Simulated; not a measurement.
# Si64O defect cell: single point, part 2 of 2

The task, for Si64O defect cell: 6 runs in a chain (single point).

DFT LDA, scalar-relativistic, plane waves, PAW, and further levels as typed in the inputs. The steps go on from the part before.

## Step 4: Single point

Contents of input.yaml:

```yaml
crystal:
  lattice:
    - [10.862, 0.0, 0.0]
    - [0.0, 10.862, 0.0]
    - [0.0, 0.0, 10.862]
  atoms:
    - { symbol: Si, position: [0.00030215, 0.0, 0.0] }
    - { symbol: Si, position: [0.99938648, 0.0, 0.5] }
    - { symbol: Si, position: [0.99938648, 0.5, 0.0] }
    - { symbol: Si, position: [0.99887332, 0.5, 0.5] }
    - { symbol: Si, position: [0.50121801, 0.0, 0.0] }
    - { symbol: Si, position: [0.49966774, 0.0, 0.5] }
    - { symbol: Si, position: [0.49966774, 0.5, 0.0] }
    - { symbol: Si, position: [0.45920843, 0.49999991, 0.49999991] }
    - { symbol: Si, position: [4.42e-06, 0.24973504, 0.24973504] }
    - { symbol: Si, position: [0.00059823, 0.24832443, 0.75167557] }
    - { symbol: Si, position: [0.00059823, 0.75167557, 0.24832443] }
    - { symbol: Si, position: [4.42e-06, 0.75026496, 0.75026496] }
    - { symbol: Si, position: [0.50126809, 0.25628641, 0.25628641] }
    - { symbol: Si, position: [0.50153775, 0.24912613, 0.75087387] }
    - { symbol: Si, position: [0.50153775, 0.75087387, 0.24912613] }
    - { symbol: Si, position: [0.50126809, 0.74371359, 0.74371359] }
    - { symbol: Si, position: [0.25162327, 0.00123117, 0.24999972] }
    - { symbol: Si, position: [0.25162327, 0.99876883, 0.75000028] }
    - { symbol: Si, position: [0.24582112, 0.49961987, 0.24658829] }
    - { symbol: Si, position: [0.24582112, 0.50038013, 0.75341171] }
    - { symbol: Si, position: [0.74905892, 0.00078006, 0.24929497] }
    - { symbol: Si, position: [0.74905892, 0.99922003, 0.75070503] }
    - { symbol: Si, position: [0.75347873, 0.50124471, 0.24639716] }
    - { symbol: Si, position: [0.75347873, 0.49875529, 0.75360284] }
    - { symbol: Si, position: [0.25162327, 0.24999972, 0.00123117] }
    - { symbol: Si, position: [0.24582112, 0.24658829, 0.49961987] }
    - { symbol: Si, position: [0.25162327, 0.75000028, 0.99876883] }
    - { symbol: Si, position: [0.24582112, 0.75341171, 0.50038013] }
    - { symbol: Si, position: [0.74905892, 0.24929497, 0.00078006] }
    - { symbol: Si, position: [0.75347873, 0.24639716, 0.50124471] }
    - { symbol: Si, position: [0.74905892, 0.75070503, 0.99922003] }
    - { symbol: Si, position: [0.75347873, 0.75360284, 0.49875529] }
    - { symbol: Si, position: [0.12569582, 0.12501777, 0.12501777] }
    - { symbol: Si, position: [0.12381817, 0.12231394, 0.62614739] }
    - { symbol: Si, position: [0.12381817, 0.62614739, 0.12231394] }
    - { symbol: Si, position: [0.12390122, 0.62476183, 0.62476183] }
    - { symbol: Si, position: [0.62300921, 0.12714546, 0.12714546] }
    - { symbol: Si, position: [0.62509814, 0.12411858, 0.624725] }
    - { symbol: Si, position: [0.62509814, 0.624725, 0.12411858] }
    - { symbol: Si, position: [0.63708415, 0.62291779, 0.62291779] }
    - { symbol: Si, position: [0.12390122, 0.37523817, 0.37523817] }
    - { symbol: Si, position: [0.12381817, 0.37385261, 0.87768606] }
    - { symbol: Si, position: [0.12381817, 0.87768606, 0.37385261] }
    - { symbol: Si, position: [0.12569582, 0.87498223, 0.87498223] }
    - { symbol: Si, position: [0.63708433, 0.37708221, 0.37708221] }
    - { symbol: Si, position: [0.62509814, 0.375275, 0.87588142] }
    - { symbol: Si, position: [0.62509814, 0.87588142, 0.375275] }
    - { symbol: Si, position: [0.62300921, 0.87285454, 0.87285454] }
    - { symbol: Si, position: [0.37586531, 0.12666765, 0.37591199] }
    - { symbol: Si, position: [0.37558286, 0.12449595, 0.87550405] }
    - { symbol: Si, position: [0.36482489, 0.63244292, 0.36755708] }
    - { symbol: Si, position: [0.37586531, 0.62408801, 0.87333235] }
    - { symbol: Si, position: [0.87582618, 0.12371976, 0.37419554] }
    - { symbol: Si, position: [0.87390867, 0.1242228, 0.8757772] }
    - { symbol: Si, position: [0.87665982, 0.62662834, 0.37337166] }
    - { symbol: Si, position: [0.87582609, 0.62580446, 0.87628024] }
    - { symbol: Si, position: [0.37586531, 0.37591199, 0.12666765] }
    - { symbol: Si, position: [0.36482489, 0.36755708, 0.63244292] }
    - { symbol: Si, position: [0.37558286, 0.87550405, 0.12449595] }
    - { symbol: Si, position: [0.37586531, 0.87333235, 0.62408801] }
    - { symbol: Si, position: [0.87582618, 0.37419554, 0.12371976] }
    - { symbol: Si, position: [0.87665982, 0.37337166, 0.62662834] }
    - { symbol: Si, position: [0.87390867, 0.8757772, 0.1242228] }
    - { symbol: Si, position: [0.87582609, 0.87628024, 0.62580446] }
    - { symbol: O, position: [0.61683088, 0.49999991, 0.49999991] }
scf:
  occupations: { method: fixed }
output:
  forces: true
  stress: false
  eigenvalues: true
kpoints:
  mp_grid: { grid: [2, 2, 2], shift: [0.5, 0.5, 0.5] }
hamiltonian:
  xc: lda
```

Run with:

```
$ dft run input.yaml --threads 8 --pin off --max-ram 18432MiB --backend cpu --events-out ev --progress --plain --runs-dir out
```

The log of the run, shortened:

```text
Warning: the atoms were moved onto the symmetric positions of the space group found under crystal.symmetry.tolerance 1.0e-5 (fractional; no operation is sought that the atoms, as they stand in a round, miss by more than twice it, and no atom is moved by as much as it), and the run uses [...]
Warning: RAYON_NUM_THREADS=8 ignored (pool sized by the plan → 8); use --threads N
[...]
Pseudopotentials: kind: paw
Pseudopotential: Si, paw, valence charge 4, recommended cutoff 420 eV (normal), Si.paw
Pseudopotential: O, paw, valence charge 6, recommended cutoff 420 eV (normal), O.paw
Functional definition: SPW92
[...]
Crystal: 65 atoms, lattice volume = 1281.532 Å³
Basis set: ecut = 420 eV, 25173 PW (Γ)
Bands: 196, of which v1, the nominal top of the filled ones, is band 131 counted from 1 (130 counted from 0)
Symmetry: 4 space group operations
Space group: Cmm2 (ITA 35), of the structure as read, at distance tolerance 1.1e-4 Å
k-points: 2 of 8 (time reversal used)
[...]
SCF iter   1: F=—  HF=-39506.715254 eV  |F-HF|=—  |Δ(HF+E_count)|=         —  Δρ=4.82e-3  dr2=2.49e-1  ethr=1.77e-3  ⟨swp⟩=5.0  Hψ=1446  notcnv=0  defer=122
[...]
SCF iter   8: F=-39506.663267 eV  HF=-39506.663267 eV  |F-HF|=5.77e-8  |Δ(HF+E_count)|=   4.15e-8  Δρ=8.58e-7  dr2=6.57e-8  ethr=3.82e-11  ⟨swp⟩=16.0  Hψ=1568  notcnv=0
[...]
SCF converged after 8 iterations
Free energy (F): -39506.663267 eV
[...]
E sigma→0 (E₀):  -39506.663267 eV
Fermi energy:    6.419865 eV
[...]
--- Forces (eV/Å), atoms counted from 1 ---
  atom   1  Si    -0.00301061    -0.00000000     0.00000000
  atom   2  Si    -0.00042806     0.00000000     0.00000000
  atom   3  Si    -0.00042806     0.00000000     0.00000000
  atom   4  Si     0.00234252    -0.00000000     0.00000000
  atom   5  Si    -0.00833304    -0.00000000     0.00000000
  atom   6  Si     0.00449456     0.00000000     0.00000000
  atom   7  Si     0.00449456    -0.00000000     0.00000000
  atom   8  Si     0.26083815     0.00000000     0.00000000
[...]
--- Band table (eV) ---
[...]
```

Wall time 5.6 s (8 threads of Intel Xeon 6975P-C (Granite Rapids), shared host); peak memory 2.5 GiB.

## Step 5: Single point: PBE, mesh 1×1×1

Contents of input.yaml:

```yaml
crystal:
  lattice:
    - [10.862, 0.0, 0.0]
    - [0.0, 10.862, 0.0]
    - [0.0, 0.0, 10.862]
  atoms:
    - { symbol: Si, position: [0.9995336, 0.00042552, 0.00042552] }
    - { symbol: Si, position: [0.00297744, 0.00378319, 0.49908083] }
    - { symbol: Si, position: [0.00297744, 0.49908083, 0.00378319] }
    - { symbol: Si, position: [0.99872233, 0.50077592, 0.50077592] }
    - { symbol: Si, position: [0.50009998, 0.99758396, 0.99758396] }
    - { symbol: Si, position: [0.49931044, 0.00056426, 0.50001758] }
    - { symbol: Si, position: [0.49931044, 0.50001758, 0.00056426] }
    - { symbol: Si, position: [0.48189109, 0.47678475, 0.47678475] }
    - { symbol: Si, position: [0.99812631, 0.24988787, 0.24988787] }
    - { symbol: Si, position: [0.99793463, 0.25125806, 0.74792156] }
    - { symbol: Si, position: [0.99793463, 0.74792156, 0.25125806] }
    - { symbol: Si, position: [0.00276137, 0.75232416, 0.75232416] }
    - { symbol: Si, position: [0.49549144, 0.23892515, 0.23892515] }
    - { symbol: Si, position: [0.50057494, 0.25200018, 0.74890628] }
    - { symbol: Si, position: [0.50057494, 0.74890628, 0.25200018] }
    - { symbol: Si, position: [0.49895599, 0.75252053, 0.75252053] }
    - { symbol: Si, position: [0.24825934, 0.99759685, 0.24902624] }
    - { symbol: Si, position: [0.2509269, 0.00103314, 0.74950157] }
    - { symbol: Si, position: [0.2468202, 0.49785564, 0.24763874] }
    - { symbol: Si, position: [0.24901823, 0.50021212, 0.74949181] }
    - { symbol: Si, position: [0.74945397, 0.00012852, 0.2514176] }
    - { symbol: Si, position: [0.75036457, 0.00251758, 0.75105929] }
    - { symbol: Si, position: [0.74624627, 0.49914841, 0.25215384] }
    - { symbol: Si, position: [0.76009547, 0.50430805, 0.76248453] }
    - { symbol: Si, position: [0.24825934, 0.24902624, 0.99759685] }
    - { symbol: Si, position: [0.2468202, 0.24763874, 0.49785564] }
    - { symbol: Si, position: [0.2509269, 0.74950157, 0.00103314] }
    - { symbol: Si, position: [0.24901823, 0.74949181, 0.50021212] }
    - { symbol: Si, position: [0.74945397, 0.2514176, 0.00012852] }
    - { symbol: Si, position: [0.74624627, 0.25215384, 0.49914841] }
    - { symbol: Si, position: [0.75036457, 0.75105929, 0.00251758] }
    - { symbol: Si, position: [0.76009547, 0.76248453, 0.50430805] }
    - { symbol: Si, position: [0.12428208, 0.12514979, 0.12514979] }
    - { symbol: Si, position: [0.1250858, 0.12594743, 0.62524471] }
    - { symbol: Si, position: [0.1250858, 0.62524471, 0.12594743] }
    - { symbol: Si, position: [0.12400562, 0.62558, 0.62558] }
    - { symbol: Si, position: [0.62627987, 0.1197239, 0.1197239] }
    - { symbol: Si, position: [0.6244257, 0.12552845, 0.62483023] }
    - { symbol: Si, position: [0.6244257, 0.62483023, 0.12552845] }
    - { symbol: Si, position: [0.64992773, 0.64505183, 0.64505183] }
    - { symbol: Si, position: [0.12239551, 0.37493086, 0.37493086] }
    - { symbol: Si, position: [0.12353784, 0.37505367, 0.87377978] }
    - { symbol: Si, position: [0.12353784, 0.87377978, 0.37505367] }
    - { symbol: Si, position: [0.12754668, 0.87676772, 0.87676772] }
    - { symbol: Si, position: [0.61888695, 0.36074636, 0.36074636] }
    - { symbol: Si, position: [0.62533797, 0.3774095, 0.8750859] }
    - { symbol: Si, position: [0.62533797, 0.8750859, 0.3774095] }
    - { symbol: Si, position: [0.62654124, 0.87508369, 0.87508369] }
    - { symbol: Si, position: [0.37275898, 0.12239624, 0.37352964] }
    - { symbol: Si, position: [0.37651031, 0.12569739, 0.87410615] }
    - { symbol: Si, position: [0.36869554, 0.62425953, 0.37056463] }
    - { symbol: Si, position: [0.37481827, 0.62430685, 0.8749698] }
    - { symbol: Si, position: [0.87353038, 0.1265858, 0.37654005] }
    - { symbol: Si, position: [0.87518523, 0.12705238, 0.8758411] }
    - { symbol: Si, position: [0.87163846, 0.62529221, 0.37806822] }
    - { symbol: Si, position: [0.8829397, 0.62862585, 0.88367326] }
    - { symbol: Si, position: [0.37275898, 0.37352964, 0.12239624] }
    - { symbol: Si, position: [0.36869554, 0.37056463, 0.62425953] }
    - { symbol: Si, position: [0.37651031, 0.87410615, 0.12569739] }
    - { symbol: Si, position: [0.37481827, 0.8749698, 0.62430685] }
    - { symbol: Si, position: [0.87353038, 0.37654005, 0.1265858] }
    - { symbol: Si, position: [0.87163846, 0.37806822, 0.62529221] }
    - { symbol: Si, position: [0.87518523, 0.8758411, 0.12705238] }
    - { symbol: Si, position: [0.8829397, 0.88367326, 0.62862585] }
    - { symbol: O, position: [0.59671, 0.54546796, 0.54546796] }
scf:
  occupations: { method: fixed }
output:
  forces: true
  stress: false
  eigenvalues: true
kpoints:
  mp_grid: { grid: [1, 1, 1] }
hamiltonian:
  xc: pbe
```

Run with:

```
$ dft run input.yaml --threads 8 --pin off --max-ram 18432MiB --backend cpu --events-out ev --progress --plain --runs-dir out
```

The log of the run, shortened:

```text
[...]
SCF converged after 8 iterations
Free energy (F): -41252.818120 eV
[...]
E sigma→0 (E₀):  -41252.818120 eV
Fermi energy:    6.298207 eV
[...]
--- Forces (eV/Å), atoms counted from 1 ---
  atom   1  Si     0.01604325     0.01170787     0.01170787
  atom   2  Si    -0.01014567     0.00077051     0.00511210
  atom   3  Si    -0.01014567     0.00511210     0.00077051
  atom   4  Si    -0.01300255     0.00961570     0.00961570
  atom   5  Si     0.00088036    -0.00293430    -0.00293430
  atom   6  Si     0.00914900    -0.00984885     0.01165421
  atom   7  Si     0.00914900     0.01165421    -0.00984885
  atom   8  Si    -0.19106468    -0.10638763    -0.10638763
[...]
--- Band table (eV) ---
[...]
```

It took 1.9 s on 8 threads of Intel Xeon 6975P-C (Granite Rapids), shared host; peak memory 1.2 GiB.

## Step 6: Summary of results

This closing draws on all 2 parts.

| step | level | set | k mesh | energy above the lowest (eV) | gap on the mesh (eV) | time |
| --- | --- | --- | --- | --- | --- | --- |
| 2 | LDA | A | 1×1×1 | n/a | 0.48 | 1.8 s |
| 3 | LDA | B | 2×2×2 | 0.000 | 0.95 | 7.6 s |
| 4 | LDA | B | 2×2×2 | 2.076 | 0.11 | 5.6 s |
| 5 | PBE | C | 1×1×1 | n/a | 0.59 | 1.9 s |

Energies compare only among runs of one formula, size, charge, level and basis; each such set counts from its lowest member. The letters name the sets, whose settings differ as the inputs show.

What this shows: The rows set the runs side by side; convergence of the settings was not tested in this session.

These are semilocal Kohn-Sham gaps, which aren't the measured quantity. Such gaps usually fall short of the measured ones.
